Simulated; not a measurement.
Working through the interaction energy of a dimer with the counterpoise correction of CH4BN, SMILES B1CN1

Program: an electronic-structure code through its Python package.

The cells in order, each with its output:

```python
from dataclasses import dataclass

import dft as az
```

```python
@dataclass(frozen=True)
class RunConfig:
    basis: str = 'def2-SVPD'
    level: str = 'MP2'
```

```python
cfg = RunConfig()
```

```python
FIRST = [
    ('B', (-0.7281, -0.4665, -0.4048)),
    ('C', (0.172, 0.6325, 0.2207)),
    ('N', (0.4407, -0.73, 0.4711)),
    ('H', (-1.8053, -0.6827, -0.7435)),
    ('H', (0.8934, 1.1169, -0.4932)),
    ('H', (-0.229, 1.1719, 1.1123)),
    ('H', (1.256, -1.0422, -0.1627)),
]
SECOND = [
    ('B', (-1.1132, -0.0858, 3.7064)),
    ('C', (-0.3449, -0.7595, 4.8747)),
    ('N', (-0.4286, 0.6472, 4.8003)),
    ('H', (-1.3911, -0.2175, 2.5986)),
    ('H', (-0.9967, -1.2147, 5.6701)),
    ('H', (0.6771, -1.1507, 4.6528)),
    ('H', (-1.1879, 0.9837, 5.4889)),
]
```

```python
def energy(atoms, ghosts=()):
    molecule = az.Crystal.molecule()
    for symbol, xyz in atoms:
        molecule = molecule.atom(symbol, xyz)
    calc = (
        molecule.calculation()
        .basis(gaussian=cfg.basis)
        .correlation(cfg.level)
        .accuracy('high')
        .scf(lower_state_search='off')
    )
    deck = calc.input()
    if ghosts:
        deck = deck.set(az.key.basis.gaussian.ghost_atoms, [{'symbol': s, 'position_ang': list(xyz)} for s, xyz in ghosts])
    return az.Session.from_dict(deck).plan().execute().report['free_energy_ev']

# ghost atoms carry the functions of the partner
both = energy(FIRST + SECOND)
alone = energy(FIRST) + energy(SECOND)
ghosted = energy(FIRST, SECOND) + energy(SECOND, FIRST)
print(f'dimer {both:.6f} eV')
print(f'interaction, uncorrected   {96.485332 * (both - alone):8.3f} kJ/mol')
print(f'interaction, counterpoise  {96.485332 * (both - ghosted):8.3f} kJ/mol')
print(f'basis-set superposition    {96.485332 * (alone - ghosted):8.3f} kJ/mol')
```

    dimer -6507.689992 eV
    interaction, uncorrected     -8.398 kJ/mol
    interaction, counterpoise    -2.488 kJ/mol
    basis-set superposition       5.910 kJ/mol

Uncorrected it is -8.398 kJ/mol, with the counterpoise correction -2.488 kJ/mol; the difference, 5.91 kJ/mol, is the superposition error.

What to keep in mind:
- These settings explore the input space; basis and method may be short of convergence.
- The dimer is a generated trial pose of unrelaxed monomers, not a minimum, so the figure is no binding energy, and the basis set is small.
- Run time: 61 s on 1 thread of Arm Neoverse V2 (shared host), peak memory 0.99 GiB.

(Lines on the test bed's own set-up are left out of the output.)
